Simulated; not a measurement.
# 4 H2O + 1 CH3CN in a periodic box: molecular dynamics

The plan is to see how the packed molecules move, order and perhaps react. The start is relaxed first. Runs: 300 steps of 0.5 fs under a Langevin thermostat at 700 K; 400 steps of 0.5 fs under a Nosé-Hoover thermostat at 700 K. The molecules were packed at random to 1.134 g/cm³.

All numbers below are computed with an electronic-structure code (DFT PBE+D3(BJ), plane waves, PAW, scalar-relativistic, no spin polarisation).

## 1. Starting point

The cell holds 18 atoms (C2H11NO4): a = 5.491 Å, b = 5.491 Å, c = 5.491 Å, α = 90.00°, β = 90.00°, γ = 90.00°.

The coordinates stand in the first input below.

## 2. Preparing the start

The input, input.yaml:

```yaml
accuracy: low
crystal:
  lattice:
    - [5.491447, 0.0, 0.0]
    - [0.0, 5.491447, 0.0]
    - [0.0, 0.0, 5.491447]
  atoms:
    - { symbol: O, position: [0.3134182, 0.81918, 0.3225404] }
    - { symbol: H, position: [0.4584468, 0.7190058, 0.3289188] }
    - { symbol: H, position: [0.2099473, 0.7370644, 0.2056659] }
    - { symbol: O, position: [0.2947565, 0.1173134, 0.7660248] }
    - { symbol: H, position: [0.2156761, 0.2449355, 0.8585868] }
    - { symbol: H, position: [0.4337812, 0.197525, 0.6929009] }
    - { symbol: O, position: [0.7990993, -0.0296496, 0.5708409] }
    - { symbol: H, position: [0.7826603, 0.0171654, 0.740095] }
    - { symbol: H, position: [0.7993328, 0.1238364, 0.4839452] }
    - { symbol: O, position: [0.024628, 0.4470519, 0.3655073] }
    - { symbol: H, position: [0.1014542, 0.2897228, 0.3868183] }
    - { symbol: H, position: [-0.1046538, 0.4160565, 0.2496007] }
    - { symbol: C, position: [0.7525171, 0.5393789, 0.7239061] }
    - { symbol: C, position: [0.7709344, 0.6489871, 0.9655888] }
    - { symbol: "N", position: [0.7857903, 0.7374007, 1.1605379] }
    - { symbol: H, position: [0.9157735, 0.5797172, 0.6179198] }
    - { symbol: H, position: [0.7333473, 0.3421473, 0.7395645] }
    - { symbol: H, position: [0.5942304, 0.611761, 0.6278902] }
basis:
  ecutwfc: 420.0
kpoints:
  mp_grid: { grid: [1, 1, 1] }
hamiltonian:
  xc: pbe
  dispersion: d3bj
scf:
  occupations: { method: fermi_dirac, width: 0.02 }
  lower_state_search: "off"
relax:
  f_tol: 0.3
  max_steps: 15
  adjacent_minimum: "off"
output:
  write_density: true
  write_potential: true
  elf: true
  volumetric_format: npy
```

Launch:

```
dft run input.yaml --threads 1 --pin off --max-ram 3072MiB --backend cpu --events-out ev --progress --plain --runs-dir out
```

The program printed (excerpt; [...] marks lines left out):

```text
Warning: RAYON_NUM_THREADS=1 ignored (pool sized by the plan → 1); use --threads N
[...]
Pseudopotentials: kind: paw
Pseudopotential: O, paw, valence charge 6, recommended cutoff 420 eV (normal), O.paw
Pseudopotential: H, paw, valence charge 1, recommended cutoff 420 eV (normal), H.paw
Pseudopotential: C, paw, valence charge 4, recommended cutoff 420 eV (normal), C.paw
Pseudopotential: N, paw, valence charge 5, recommended cutoff 420 eV (normal), N.paw
Functional definition: PBE
[...]
Crystal: 18 atoms, lattice volume = 165.600 Å³
Basis set: ecut = 420 eV, 3239 PW (Γ), exchange–correlation on 80×80×80 points (8 copies of the dense FFT grid, shifted against one another)
[...]
Space group: P1 (ITA 1), of the structure as read, at distance tolerance 5.5e-5 Å
k-points: 1
[...]
SCF iter   1: F=—  HF=-3329.103829 eV  |F-HF|=—  |Δ(HF+E_count)|=         —  Δρ=6.32e-3  dr2=7.99e-2  ethr=1.77e-3  ⟨swp⟩=6.0  Hψ=205  notcnv=0  defer=5
[...]
relax step   1: F+E_penalty+E_count = -3329.08101713 eV  Δ(F+E_penalty+E_count) = +0.000e0 eV  max|allowed force component| = 2.696e0 eV/Å  Δτ_max = 0.0000 Å  (6 SCF iters, dr2 threshold 1.00e-4 eV, accepted)
[...]
relax step   6: F+E_penalty+E_count = -3331.74872389 eV  Δ(F+E_penalty+E_count) = -3.027e-1 eV  max|allowed force component| = 1.143e0 eV/Å  Δτ_max = 0.1951 Å  (7 SCF iters, dr2 threshold 1.00e-4 eV, accepted)
[...]
relax step   7: F+E_penalty+E_count = -3331.92284580 eV  Δ(F+E_penalty+E_count) = -1.741e-1 eV  max|allowed force component| = 6.435e-1 eV/Å  Δτ_max = 0.2000 Å  (7 SCF iters, dr2 threshold 1.00e-4 eV, accepted)
```

## 3. The output, continued: start relaxed

Output, continued:

```text
preconditioner: auto → Resta (q_TF=auto, 2.219 Å⁻¹)  ε∞=2.4  [insulator: Δε(μ)=4.663 eV  Ē_g=16.876 eV  σ=0.020 eV  W_gap=1.00  n_scr=26 (ndim 8)  ℏωp=20.0 eV  f_vac=0.168  D(μ)=0.00/eV (n_scr^D=0)  ε∞_Penn≈2.4]
relax step   8: F+E_penalty+E_count = -3332.05292323 eV  Δ(F+E_penalty+E_count) = -1.301e-1 eV  max|allowed force component| = 4.581e-1 eV/Å  Δτ_max = 0.1948 Å  (6 SCF iters, dr2 threshold 9.90e-5 eV, accepted)
preconditioner: auto → Resta (q_TF=auto, 2.219 Å⁻¹)  ε∞=2.4  [insulator: Δε(μ)=4.655 eV  Ē_g=16.921 eV  σ=0.020 eV  W_gap=1.00  n_scr=26 (ndim 8)  ℏωp=20.0 eV  f_vac=0.174  D(μ)=0.00/eV (n_scr^D=0)  ε∞_Penn≈2.4]
relax step   9: F+E_penalty+E_count = -3332.12469862 eV  Δ(F+E_penalty+E_count) = -7.178e-2 eV  max|allowed force component| = 3.608e-1 eV/Å  Δτ_max = 0.2000 Å  (9 SCF iters, accepted)
preconditioner: auto → Resta (q_TF=auto, 2.219 Å⁻¹)  ε∞=2.4  [insulator: Δε(μ)=4.726 eV  Ē_g=16.888 eV  σ=0.020 eV  W_gap=1.00  n_scr=26 (ndim 8)  ℏωp=20.0 eV  f_vac=0.170  D(μ)=0.00/eV (n_scr^D=0)  ε∞_Penn≈2.4]
relax step  10: F+E_penalty+E_count = -3332.18849812 eV  Δ(F+E_penalty+E_count) = -6.380e-2 eV  max|allowed force component| = 5.308e-1 eV/Å  Δτ_max = 0.1984 Å  (9 SCF iters, accepted)
preconditioner: auto → Resta (q_TF=auto, 2.219 Å⁻¹)  ε∞=2.4  [insulator: Δε(μ)=4.778 eV  Ē_g=16.936 eV  σ=0.020 eV  W_gap=1.00  n_scr=26 (ndim 8)  ℏωp=20.0 eV  f_vac=0.179  D(μ)=0.00/eV (n_scr^D=0)  ε∞_Penn≈2.4]
relax step  11: F+E_penalty+E_count = -3332.24213701 eV  Δ(F+E_penalty+E_count) = -5.364e-2 eV  max|allowed force component| = 4.103e-1 eV/Å  Δτ_max = 0.1976 Å  (6 SCF iters, dr2 threshold 1.00e-4 eV, accepted)
preconditioner: auto → Resta (q_TF=auto, 2.219 Å⁻¹)  ε∞=2.4  [insulator: Δε(μ)=4.825 eV  Ē_g=16.963 eV  σ=0.020 eV  W_gap=1.00  n_scr=26 (ndim 8)  ℏωp=20.0 eV  f_vac=0.177  D(μ)=0.00/eV (n_scr^D=0)  ε∞_Penn≈2.4]
relax step  12: F+E_penalty+E_count = -3332.29285352 eV  Δ(F+E_penalty+E_count) = -5.072e-2 eV  max|allowed force component| = 5.281e-1 eV/Å  Δτ_max = 0.1944 Å  (6 SCF iters, dr2 threshold 1.00e-4 eV, accepted)
preconditioner: auto → Resta (q_TF=auto, 2.219 Å⁻¹)  ε∞=2.4  [insulator: Δε(μ)=4.979 eV  Ē_g=17.141 eV  σ=0.020 eV  W_gap=1.00  n_scr=26 (ndim 8)  ℏωp=20.0 eV  f_vac=0.187  D(μ)=0.00/eV (n_scr^D=0)  ε∞_Penn≈2.4]
relax step  13: F+E_penalty+E_count = -3332.35303100 eV  Δ(F+E_penalty+E_count) = -6.018e-2 eV  max|allowed force component| = 8.308e-1 eV/Å  Δτ_max = 0.2000 Å  (7 SCF iters, dr2 threshold 1.00e-4 eV, accepted)
preconditioner: auto → Resta (q_TF=auto, 2.219 Å⁻¹)  ε∞=2.4  [insulator: Δε(μ)=4.978 eV  Ē_g=17.113 eV  σ=0.020 eV  W_gap=1.00  n_scr=26 (ndim 8)  ℏωp=20.0 eV  f_vac=0.189  D(μ)=0.00/eV (n_scr^D=0)  ε∞_Penn≈2.4]
relax step  14: F+E_penalty+E_count = -3332.38233071 eV  Δ(F+E_penalty+E_count) = -2.930e-2 eV  max|allowed force component| = 2.952e-1 eV/Å  Δτ_max = 0.1701 Å  (6 SCF iters, dr2 threshold 1.00e-4 eV, accepted)
preconditioner: auto → Resta (q_TF=auto, 2.219 Å⁻¹)  ε∞=2.4  [insulator: Δε(μ)=5.052 eV  Ē_g=17.112 eV  σ=0.020 eV  W_gap=1.00  n_scr=26 (ndim 8)  ℏωp=20.0 eV  f_vac=0.185  D(μ)=0.00/eV (n_scr^D=0)  ε∞_Penn≈2.4]
relax step  15: F+E_penalty+E_count = -3332.38233316 eV  Δ(F+E_penalty+E_count) = -2.459e-6 eV  max|allowed force component| = 2.958e-1 eV/Å  Δτ_max = 0.0000 Å  (5 SCF iters, accepted)
NSCF: frozen V_eff on 1 k-points
the band table was solved once a step of the walk had ended and its energy, with any forces and stress, was formed, with the checks that follow a solve (264 applications of the Hamiltonian). They found nothing against the state; the energy, forces and stress were not computed again (output.eigenvalues in the input reference)
Free energy (F): -3332.382333 eV
Harris-Foulkes:  -3332.382333 eV  (|F-HF|=3.01e-9)
Internal energy: -3332.382333 eV  (E = F + TS)
E sigma→0 (E₀):  -3332.382333 eV
Fermi energy:    0.915924 eV
[...]
--- Per-component energies (eV) ---
  E_band       = -402.774601
  E_kinetic    = 1160.703899
  E_local      = -3186.628056  (includes V_loc(G=0)·N_el)
  E_nonlocal   = 314.503430
  E_hartree    = 1093.354057
  E_xc         = -544.635963
  E_vxc        = -691.665897  (∫ρ·V_xc dr)
  E_paw        = -967.123274  (= ΣΔE_a)
  E_vpaw       = -186.392389  (= ΣTr[D̂ρ^β])
  E_aug_tail   = -0.003705  (compensation charges beyond the density's cutoff)
  E_ewald      = -1201.704567
  E_disp       = -0.848154  (pairwise vdW)
  E_smearing   = -0.000000  (= −TS)
  E_closure    = 0.000000  (closes the sum)
  Σ components = -3332.382333   (vs F -3332.382333, Δ=0.00e0)
--- Forces (eV/Å), atoms counted from 1 ---
  atom   1  O     -0.12210102    -0.01213793     0.10655066
  atom   2  H      0.02356662    -0.04824000    -0.06268204
  atom   3  H      0.04940142    -0.00138075    -0.01812613
  atom   4  O      0.12429626     0.05767908     0.00674763
  atom   5  H     -0.09259018    -0.04187922     0.00293807
  atom   6  H      0.00756099    -0.07501978    -0.04759642
  atom   7  O      0.01050643    -0.00430572     0.00605149
  atom   8  H     -0.07384047     0.00888105    -0.04766538
  atom   9  H      0.04719589     0.01477880    -0.02746727
  atom  10  O     -0.02769764    -0.03280100    -0.00292575
  atom  11  H      0.00144334     0.02610808    -0.01578130
  atom  12  H      0.00985656     0.01812204    -0.00434475
  atom  13  C      0.01995721    -0.07898385     0.13666510
  atom  14  C      0.12218021     0.29580161     0.13360299
  atom  15  N     -0.11568968    -0.11106665    -0.12734436
  atom  16  H      0.07777544     0.05085500    -0.00404103
  atom  17  H     -0.04327476    -0.07003703    -0.06918621
  atom  18  H     -0.01859027     0.00365217     0.03460198
  max |Σ_I F_I| component: 4.37e-5 eV/Å
--- Band table (eV) ---
  k-point 0: bands = ["-20.7397", "-20.1895", "-19.8716", "-19.5175", "-17.8417", "-14.0828", "-8.5826", "-8.3577", "-7.7934", "-7.5600", "-7.1094", "-6.2515", "-5.9667", "-5.3975", "-5.0267", "-4.3771", "-4.1404", "-3.4754", "-3.4259", "-3.1275", "-2.6015", "-2.3347", "-2.0055", "-1.6110", "3.4428", "4.3673", "4.7843", "6.5287", "7.3581", "8.0257", "8.5057", "8.6818", "8.9505", "9.4466", "9.6623", "10.1193", "10.2754", "10.8112", "11.1013", "11.3983", "11.6279", "11.8427"]
--- Relaxed structure (15 steps of the walk, 15 accepted, 0 SCFs on fresh bases) ---
  F+E_penalty+E_count = -3332.38233316 eV   max|allowed force component| = 2.958e-1 eV/Å
  atoms:
    - { symbol: O, position: [0.31797295076258675, 0.875736944656065, 0.3835332216539628] }
    - { symbol: H, position: [0.4761502454655222, 0.8309586805625339, 0.3168593587462927] }
    - { symbol: H, position: [0.19260386691880202, 0.7704035993016483, 0.3117714047571337] }
    - { symbol: O, position: [0.2662399926070825, 0.08244820876817398, 0.8319782456574423] }
    - { symbol: H, position: [0.4112212127125802, 0.17763831139192407, 0.8653620872091247] }
    - { symbol: H, position: [0.3045588538935242, 0.004855536762573771, 0.674251646217157] }
    - { symbol: O, position: [0.8004076606506483, 0.09743484643411016, 0.5949144670535296] }
    - { symbol: H, position: [0.9431816387573927, 0.08927431735143909, 0.7012754072137131] }
    - { symbol: H, position: [0.8678952223488784, 0.18124061857028914, 0.4507393743992213] }
    - { symbol: O, position: [0.10043874574763466, 0.3112301090055803, 0.2550683385752002] }
    - { symbol: H, position: [0.2011866817295293, 0.16734557785903614, 0.2954082370782894] }
    - { symbol: H, position: [0.07178238005439844, 0.28344898819923675, 0.08243056443445335] }
    - { symbol: C, position: [0.61247004785633, 0.5813964117056476, 0.7716879564897835] }
    - { symbol: C, position: [0.7247457854982472, 0.6769113839781862, 0.9850628532136902] }
    - { symbol: N, position: [0.8279422862805772, 0.7557427769023545, 1.1533114699980658] }
    - { symbol: H, position: [0.6858761436074953, 0.6766533144876986, 0.6091213109476192] }
    - { symbol: H, position: [0.6618679994355328, 0.3880075800841986, 0.7496782389824669] }
    - { symbol: H, position: [0.41459818567323775, 0.6078724939793038, 0.7743981173728535] }
```

Wall time 18 s (1 thread of an Arm CPU, shared host); peak memory 0.32 GiB.

Step by step:

```
step  energy from step 1 (eV/cell)  largest force component (eV/Å)
   1                        0.0000                          2.6960
   2                       -0.9214                          1.0377
   3                       -1.4875                          1.6706
   4                       -1.8877                          2.3250
   5                       -2.3650                          2.3384
   6                       -2.6677                          1.1435
   7                       -2.8418                          0.6435
   8                       -2.9719                          0.4581
   9                       -3.0437                          0.3608
  10                       -3.1075                          0.5308
  11                       -3.1611                          0.4103
  12                       -3.2118                          0.5281
  13                       -3.2720                          0.8308
  14                       -3.3013                          0.2952
  15                       -3.3013                          0.2958
```

Step 1 is the start. Step 15 solves the same geometry again.

The atom that moved most is H12, by 1.52 Å.

## 4. Run 1

300 steps of 0.5 fs under a Langevin thermostat at 700 K, from the relaxed start.

The input, input.yaml:

```yaml
accuracy: low
crystal:
  lattice:
    - [5.491447, 0.0, 0.0]
    - [0.0, 5.491447, 0.0]
    - [0.0, 0.0, 5.491447]
  atoms:
    - { symbol: O, position: [0.31797295, 0.87573694, 0.38353322] }
    - { symbol: H, position: [0.47615025, 0.83095868, 0.31685936] }
    - { symbol: H, position: [0.19260387, 0.7704036, 0.3117714] }
    - { symbol: O, position: [0.26623999, 0.08244821, 0.83197825] }
    - { symbol: H, position: [0.41122121, 0.17763831, 0.86536209] }
    - { symbol: H, position: [0.30455885, 0.00485554, 0.67425165] }
    - { symbol: O, position: [0.80040766, 0.09743485, 0.59491447] }
    - { symbol: H, position: [0.94318164, 0.08927432, 0.70127541] }
    - { symbol: H, position: [0.86789522, 0.18124062, 0.45073937] }
    - { symbol: O, position: [0.10043875, 0.31123011, 0.25506834] }
    - { symbol: H, position: [0.20118668, 0.16734558, 0.29540824] }
    - { symbol: H, position: [0.07178238, 0.28344899, 0.08243056] }
    - { symbol: C, position: [0.61247005, 0.58139641, 0.77168796] }
    - { symbol: C, position: [0.72474579, 0.67691138, 0.98506285] }
    - { symbol: "N", position: [0.82794229, 0.75574278, 1.15331147] }
    - { symbol: H, position: [0.68587614, 0.67665331, 0.60912131] }
    - { symbol: H, position: [0.661868, 0.38800758, 0.74967824] }
    - { symbol: H, position: [0.41459819, 0.60787249, 0.77439812] }
basis:
  ecutwfc: 420.0
kpoints:
  mp_grid: { grid: [1, 1, 1] }
hamiltonian:
  xc: pbe
  dispersion: d3bj
scf:
  occupations: { method: fermi_dirac, width: 0.02 }
  lower_state_search: "off"
md:
  timestep: 0.5
  n_steps: 300
  ensemble: nvt_langevin
  temperature: 700.0
  initial_velocities: maxwell_boltzmann
  seed: 340697
  friction: 0.02
```

Launch:

```
dft run input.yaml --threads 1 --pin off --max-ram 3072MiB --backend cpu --events-out ev --progress --plain --runs-dir out
```

The program printed (excerpt; [...] marks lines left out):

```text
Warning: md: disabling space-group detection — thermal motion breaks the input geometry's symmetry, so no spatial operation reduces the k-mesh or symmetrises the density; time reversal is kept, so that k and −k are solved as one point where they differ and the mesh holds both, and exact [...]
Warning: RAYON_NUM_THREADS=1 ignored (pool sized by the plan → 1); use --threads N
[...]
[... 3 set-up lines as earlier in the session ...]
[...]
md step     4: t =     2.00 fs  T =   537.1 K  F+E_penalty+E_count = -3332.04261404 eV  E_kin = 1.249775 eV  (8 SCF iters)
[...]
md step     8: t =     4.00 fs  T =   541.2 K  F+E_penalty+E_count = -3331.87058196 eV  E_kin = 1.259288 eV  (6 SCF iters)
[...]
md step    12: t =     6.00 fs  T =   501.0 K  F+E_penalty+E_count = -3331.69846648 eV  E_kin = 1.165656 eV  (7 SCF iters)
[...]
md step    14: t =     7.00 fs  T =   481.2 K  F+E_penalty+E_count = -3331.61289549 eV  E_kin = 1.119665 eV  (7 SCF iters)
md step    15: t =     7.50 fs  T =   482.1 K  F+E_penalty+E_count = -3331.61325714 eV  E_kin = 1.121614 eV  (7 SCF iters)
```

## 5. The output, continued: dynamics from the start

The log, continued (excerpt; [...] marks lines left out):

```text
md step    16: t =     8.00 fs  T =   470.2 K  F+E_penalty+E_count = -3331.64225761 eV  E_kin = 1.093993 eV  (6 SCF iters)
[...]
md step    30: t =    15.00 fs  T =   573.9 K  F+E_penalty+E_count = -3331.52425828 eV  E_kin = 1.335213 eV  (8 SCF iters)
[...]
md step    44: t =    22.00 fs  T =   451.6 K  F+E_penalty+E_count = -3331.13063301 eV  E_kin = 1.050749 eV  (6 SCF iters, 3 dispersion substeps)
[...]
  atom   3  H     -0.45340596     0.50665623    -0.49182014
  atom   4  O     -0.95714446    -1.02188294     1.12367389
  atom   5  H      1.17312081     0.79873616    -3.38073076
  atom   6  H     -0.18347970     0.05660178     2.08546275
  atom   7  O      1.58050014     0.68016691    -0.83070478
  atom   8  H     -0.18816327     0.23859178    -0.59144880
[...]
--- MD trajectory: 300 steps, t = 0.0 → 150.0 fs ---
  final state: T = 582.3 K   F+E_penalty+E_count = -3331.05833895 eV   E_kin = 1.354771 eV
```

Run time: 3.5 min. Hardware: 1 thread of an Arm CPU, shared host; peak memory 0.31 GiB.

## 6. What the atoms did

The trajectory, every 12 steps (energies from step 0); msd is the mean square displacement from the start, the centre of mass held:

```
time (fs)  T (K)  potential energy change (meV/atom)  msd H (Å²)  msd N (Å²)  msd C (Å²)  msd O (Å²)
      0.0    661                                 0.0       0.000       0.000       0.000       0.000
      6.0    501                                38.0       0.036       0.003       0.005       0.003
     12.0    485                                51.6       0.100       0.007       0.012       0.012
     18.0    607                                52.8       0.165       0.007       0.029       0.027
     24.0    478                                69.8       0.225       0.013       0.039       0.047
     30.0    742                                63.8       0.247       0.021       0.038       0.068
     36.0    628                                86.2       0.275       0.037       0.036       0.088
     42.0    590                                74.1       0.317       0.061       0.033       0.104
     48.0    835                                54.9       0.350       0.086       0.036       0.112
     54.0    643                                84.0       0.381       0.130       0.038       0.120
     60.0    694                                83.2       0.447       0.186       0.038       0.127
     66.0    675                                94.4       0.545       0.256       0.038       0.140
     72.0    737                                77.2       0.770       0.352       0.037       0.143
     78.0    677                                71.9       0.913       0.420       0.051       0.148
     84.0    669                                81.9       0.974       0.483       0.067       0.152
     90.0    731                                66.4       1.031       0.519       0.088       0.153
     96.0    611                                82.2       1.120       0.570       0.101       0.152
    102.0    667                                73.7       1.184       0.628       0.112       0.143
    108.0    675                                73.3       1.163       0.638       0.134       0.134
    114.0    621                                61.6       1.267       0.643       0.162       0.126
    120.0    774                                57.6       1.381       0.647       0.194       0.116
    126.0    772                                46.7       1.481       0.646       0.231       0.103
    132.0    552                                67.1       1.556       0.644       0.255       0.101
    138.0    844                                33.0       1.599       0.647       0.259       0.109
    144.0    736                                53.8       1.657       0.641       0.267       0.125
    150.0    582                                73.6       1.612       0.661       0.267       0.144
```

time (fs), T (K) and a bar:
```
      0.0        661 ################
      6.5        506 ###
     13.0        572 #########
     19.5        612 ############
     26.0        471 
     32.5        712 #####################
     39.0        719 #####################
     45.5        491 ##
     52.0        822 ##############################
     58.5        749 ########################
     65.0        629 ##############
     71.5        748 ########################
     78.5        698 ###################
     85.0        587 ##########
     91.5        819 ##############################
     98.0        659 ################
    104.5        608 ############
    111.0        612 ############
    117.5        716 #####################
    124.0        702 ####################
    130.5        601 ###########
    137.0        737 #######################
    143.5        701 ####################
    150.0        582 #########
```

Pair distribution over the second half of the run:

```
r (Å)  g H–H  g O–H  g H–C
 0.68   0.00   0.00   0.00
 0.84   0.00   2.53   0.00
 1.00   0.00  12.39   3.18
 1.16   0.00   0.62   6.01
 1.32   0.16   0.00   0.00
 1.48   1.22   0.00   0.00
 1.64   1.30   0.11   0.00
 1.80   1.37   0.60   0.00
 1.96   0.74   0.64   0.83
 2.12   0.77   0.60   1.60
 2.28   0.85   0.73   0.27
 2.44   1.15   0.82   0.31
 2.60   1.17   1.17   0.31
```

First peaks of g(r) (not always the tallest), and, where a minimum follows, the mean number of second-named atoms round a first-named one up to the next minimum:

```
pair  peak (Å)  height  minimum (Å)  neighbours
 H–H      1.56     1.4         2.04         1.8
 O–H      1.00    12.4         1.32         2.0
 H–C      1.08     7.5         1.32         0.3
```

Maxima of the velocity power spectrum (cm⁻¹, relative height; resolution about 440 cm⁻¹): 330 (100), 1390 (36), 3500 (29).

(Part 1 of 3 ends here.)
